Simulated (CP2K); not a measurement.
# GaHClOF (SMILES [OH][Ga]([F])[Cl]): PBE/DZVP-MOLOPT-SR-GTH (core potential)

Aim: the energy change on altering one bond length of GaHClOF at PBE/DZVP-MOLOPT-SR-GTH (core potential), from 2 runs. 

The calculation is run with CP2K 2026.2.

### 1 The molecule

The species is GaHClOF (5 atoms), meant as a singlet with charge 0. SMILES: `[OH][Ga]([F])[Cl]`. The shape is that of a PBE0-D4/def2-TZVP optimisation. This is one conformer, not always the lowest.

Bond lengths: O1–Ga2 1.761 Å, Ga2–F3 1.733 Å, Ga2–Cl4 2.115 Å, O1–H5 0.961 Å. Angles: O1–Ga2–F3 117.4°, O1–Ga2–Cl4 124.1°, F3–Ga2–Cl4 118.5°, Ga2–O1–H5 113.2°.

### 2 A single-point energy at PBE/DZVP-MOLOPT-SR-GTH (core potential)

qs.inp

```
&GLOBAL
   PROJECT_NAME qs
   RUN_TYPE ENERGY
   PRINT_LEVEL MEDIUM
&END GLOBAL
&FORCE_EVAL
   METHOD Quickstep
   &DFT
      BASIS_SET_FILE_NAME BASIS_MOLOPT
      POTENTIAL_FILE_NAME GTH_POTENTIALS
      ! Quickstep
      &QS
         METHOD GPW
         EPS_DEFAULT 1.0E-10
      &END QS
      ! plane-wave cutoff in Ry
      &MGRID
         CUTOFF 400
         REL_CUTOFF 50
         NGRIDS 4
      &END MGRID
      ! isolated system
      &POISSON
         PERIODIC NONE
         POISSON_SOLVER WAVELET
      &END POISSON
      ! self-consistent field
      &SCF
         SCF_GUESS ATOMIC
         EPS_SCF 1.0E-06
         MAX_SCF 100
         ADDED_MOS 5
         &DIAGONALIZATION
            ALGORITHM STANDARD
         &END DIAGONALIZATION
         &MIXING
            METHOD BROYDEN_MIXING
            ALPHA 0.3
            NBUFFER 8
         &END MIXING
      &END SCF
      ! functional
      &XC
         &XC_FUNCTIONAL PBE
         &END XC_FUNCTIONAL
      &END XC
      ! extra output
      &PRINT
         &MOMENTS
            PERIODIC F
            REFERENCE COM
            MAX_MOMENT 1
         &END MOMENTS
         &MO ON
            ENERGIES T
            OCCUPATION_NUMBERS T
            NDIGITS 6
            &EACH
               QS_SCF 0
            &END EACH
            ADD_LAST NUMERIC
         &END MO
         &HIRSHFELD OFF
         &END HIRSHFELD
      &END PRINT
   &END DFT
   ! atoms, cell and kinds
   &SUBSYS
      ! vacuum box
      &CELL
         ABC 13.6 13.6 13.6
         PERIODIC NONE
      &END CELL
      &COORD
         O      6.114150     5.232000     7.664400
         Ga     6.550250     6.638900     6.699800
         F      6.183750     6.588600     5.007200
         Cl     7.485850     8.368000     7.479300
         H      6.343550     5.323500     8.592800
      &END COORD
      &KIND O
         BASIS_SET DZVP-MOLOPT-SR-GTH-q6
         POTENTIAL GTH-PBE-q6
      &END KIND
      &KIND Ga
         BASIS_SET DZVP-MOLOPT-SR-GTH-q13
         POTENTIAL GTH-PBE-q13
      &END KIND
      &KIND F
         BASIS_SET DZVP-MOLOPT-SR-GTH-q7
         POTENTIAL GTH-PBE-q7
      &END KIND
      &KIND Cl
         BASIS_SET DZVP-MOLOPT-SR-GTH-q7
         POTENTIAL GTH-PBE-q7
      &END KIND
      &KIND H
         BASIS_SET DZVP-MOLOPT-SR-GTH-q1
         POTENTIAL GTH-PBE-q1
      &END KIND
   &END SUBSYS
&END FORCE_EVAL
```

Started as:

```
$ OMP_NUM_THREADS=1 cp2k.psmp -i qs.inp -o qs.out
```

Log, shortened:

```text
CP2K| version string:                                       CP2K version 2026.2
[...]
 GLOBAL| Method name                                                        CP2K
[...]
 GLOBAL| Run type                                                         ENERGY
[...]
 DFT| Spin restricted Kohn-Sham (RKS) calculation                            RKS
 DFT| Multiplicity                                                             1
[...]
 DFT| Charge                                                                   0
[...]
 FUNCTIONAL| PBE:
 QS| Method:                                                                 GPW
[...]
 QS| Density cutoff [a.u.]:                                                200.0
[...]
 QS| Relative density cutoff [a.u.]:                                        25.0
[...]
                             - Atoms:                                          5
[...]
                             - Spherical basis functions:                     69
[...]
 Number of electrons:                                                         34
[...]
     1 NoMix/Diag. 0.30E+00    7.1     1.50729803      -130.2889866843 -1.30E+02
[...]
    23 Broy./Diag. 0.30E+00    7.1     0.00000054      -130.5018270864 -1.49E-06
  *** SCF run converged in    23 steps ***
[...]
  Overlap energy of the core charge distribution:               0.00000009428746
  Self energy of the core charge distribution:               -238.25679953675098
  Core Hamiltonian energy:                                     67.56720404005642
  Hartree energy:                                              61.85365592264608
  Exchange-correlation energy:                                -21.66588760666825
  Total energy:                                              -130.50182708642924
[...]
                     Mulliken Population Analysis
 #  Atom  Element  Kind  Atomic population                           Net charge
       1     O        1          6.335669                             -0.335669
       2     Ga       2         12.325686                              0.674314
       3     F        3          7.344940                             -0.344940
       4     Cl       4          7.125073                             -0.125073
       5     H        5          0.868632                              0.131368
 # Total charge                             34.000000                 -0.000000
[...]
  Dipole moment [Debye]
    X=  0.4530122E+00 Y=  0.1087679E-01 Z=  0.2214174E+01  Total=      2.2600676
 ENERGY| Total FORCE_EVAL ( QS ) energy [hartree]           -130.501827086429245
[...]
```

Run time: 2.7 min. Hardware: 1 thread of Intel Xeon 6975P-C (Granite Rapids), shared host; peak memory 3.8 GiB.

### 3 The distorted shape, same level

qs.inp

```
&GLOBAL
    PROJECT qs
    RUN_TYPE ENERGY
    PRINT_LEVEL MEDIUM
&END GLOBAL

&FORCE_EVAL
    METHOD QS
    &DFT
        BASIS_SET_FILE_NAME BASIS_MOLOPT
        POTENTIAL_FILE_NAME GTH_POTENTIALS
        &QS
            METHOD GPW
            EPS_DEFAULT 1.0E-10
        &END QS
        &MGRID
            CUTOFF 400
            REL_CUTOFF 50
            NGRIDS 4
        &END MGRID
        &POISSON
            PERIODIC NONE
            POISSON_SOLVER WAVELET
        &END POISSON
        &SCF
            SCF_GUESS ATOMIC
            EPS_SCF 1.0E-06
            MAX_SCF 100
            ADDED_MOS 10
            &DIAGONALIZATION
                ALGORITHM STANDARD
            &END DIAGONALIZATION
            &MIXING
                METHOD BROYDEN_MIXING
                ALPHA 0.4
                NBUFFER 4
            &END MIXING
        &END SCF
        &XC
            &XC_FUNCTIONAL PBE
            &END XC_FUNCTIONAL
        &END XC
        &PRINT
            &MOMENTS
                PERIODIC F
                REFERENCE COM
                MAX_MOMENT 1
            &END MOMENTS
            &MO ON
                ENERGIES T
                OCCUPATION_NUMBERS T
                NDIGITS 6
                &EACH
                    QS_SCF 0
                &END EACH
                ADD_LAST NUMERIC
            &END MO
            &HIRSHFELD OFF
            &END HIRSHFELD
        &END PRINT
    &END DFT
    &SUBSYS
        &CELL
            ABC 13.7 13.7 13.7
            PERIODIC NONE
        &END CELL
        &COORD
            O      6.164150     5.282000     7.644766
            Ga     6.600250     6.688900     6.680166
            F      6.233750     6.638600     4.987566
            Cl     7.535850     8.418000     7.459666
            H      6.427962     5.387226     8.712434
        &END COORD
        &KIND O
            BASIS_SET DZVP-MOLOPT-SR-GTH-q6
            POTENTIAL GTH-PBE-q6
        &END KIND
        &KIND Ga
            BASIS_SET DZVP-MOLOPT-SR-GTH-q13
            POTENTIAL GTH-PBE-q13
        &END KIND
        &KIND F
            BASIS_SET DZVP-MOLOPT-SR-GTH-q7
            POTENTIAL GTH-PBE-q7
        &END KIND
        &KIND Cl
            BASIS_SET DZVP-MOLOPT-SR-GTH-q7
            POTENTIAL GTH-PBE-q7
        &END KIND
        &KIND H
            BASIS_SET DZVP-MOLOPT-SR-GTH-q1
            POTENTIAL GTH-PBE-q1
        &END KIND
    &END SUBSYS
&END FORCE_EVAL
```

Started as:

```
$ OMP_NUM_THREADS=1 cp2k.psmp -i qs.inp -o qs.out
```

Log, shortened:

```text
CP2K| version string:                                       CP2K version 2026.2
[...]
 GLOBAL| Method name                                                        CP2K
[...]
 GLOBAL| Run type                                                         ENERGY
[...]
 DFT| Spin restricted Kohn-Sham (RKS) calculation                            RKS
 DFT| Multiplicity                                                             1
[...]
 DFT| Charge                                                                   0
[...]
 FUNCTIONAL| PBE:
 QS| Method:                                                                 GPW
[...]
 QS| Density cutoff [a.u.]:                                                200.0
[...]
 QS| Relative density cutoff [a.u.]:                                        25.0
[...]
                             - Atoms:                                          5
[...]
                             - Spherical basis functions:                     69
[...]
 Number of electrons:                                                         34
[...]
     1 NoMix/Diag. 0.40E+00    7.1     1.50247474      -130.2414260233 -1.30E+02
[...]
    26 Broy./Diag. 0.40E+00    6.6     0.00000066      -130.4900098015 -2.10E-06
  *** SCF run converged in    26 steps ***
[...]
  Overlap energy of the core charge distribution:               0.00000006428308
  Self energy of the core charge distribution:               -238.25679953675098
  Core Hamiltonian energy:                                     67.37564408500788
  Hartree energy:                                              61.99927236053308
  Exchange-correlation energy:                                -21.60812677454082
  Total energy:                                              -130.49000980146775
[...]
                     Mulliken Population Analysis
 #  Atom  Element  Kind  Atomic population                           Net charge
       1     O        1          6.411830                             -0.411830
       2     Ga       2         12.328773                              0.671227
       3     F        3          7.344713                             -0.344713
       4     Cl       4          7.127983                             -0.127983
       5     H        5          0.786702                              0.213298
 # Total charge                             34.000000                 -0.000000
[...]
 ENERGY| Total FORCE_EVAL ( QS ) energy [hartree]           -130.490009801467750
[...]
```

Wall time 2.9 min (1 thread of Intel Xeon 6975P-C (Granite Rapids), shared host); peak memory 3.1 GiB.

### 4 Summary of results

Level: PBE/DZVP-MOLOPT-SR-GTH (core potential).

| quantity | value |
| --- | --- |
| first shape: total energy | -130.50183 Eh |
| first shape: dipole moment | 2.26 D |
| first shape: HOMO energy | -8.12 eV |
| first shape: LUMO energy | -2.79 eV |
| first shape: HOMO–LUMO gap | 5.33 eV |
| distorted shape: total energy | -130.49001 Eh |
| distorted shape: dipole moment | 2.44 D |
| distorted shape: HOMO energy | -8.01 eV |
| distorted shape: LUMO energy | -2.80 eV |
| distorted shape: HOMO–LUMO gap | 5.21 eV |
| energy change with the O1–H5 bond stretched from 0.961 to 1.105 Å | 0.322 eV |

In words: With the O1–H5 bond stretched from 0.961 to 1.105 Å the energy rises by 0.32 eV (31.0 kJ/mol). The first shape isn't relaxed at this level, so the change isn't measured from a minimum.
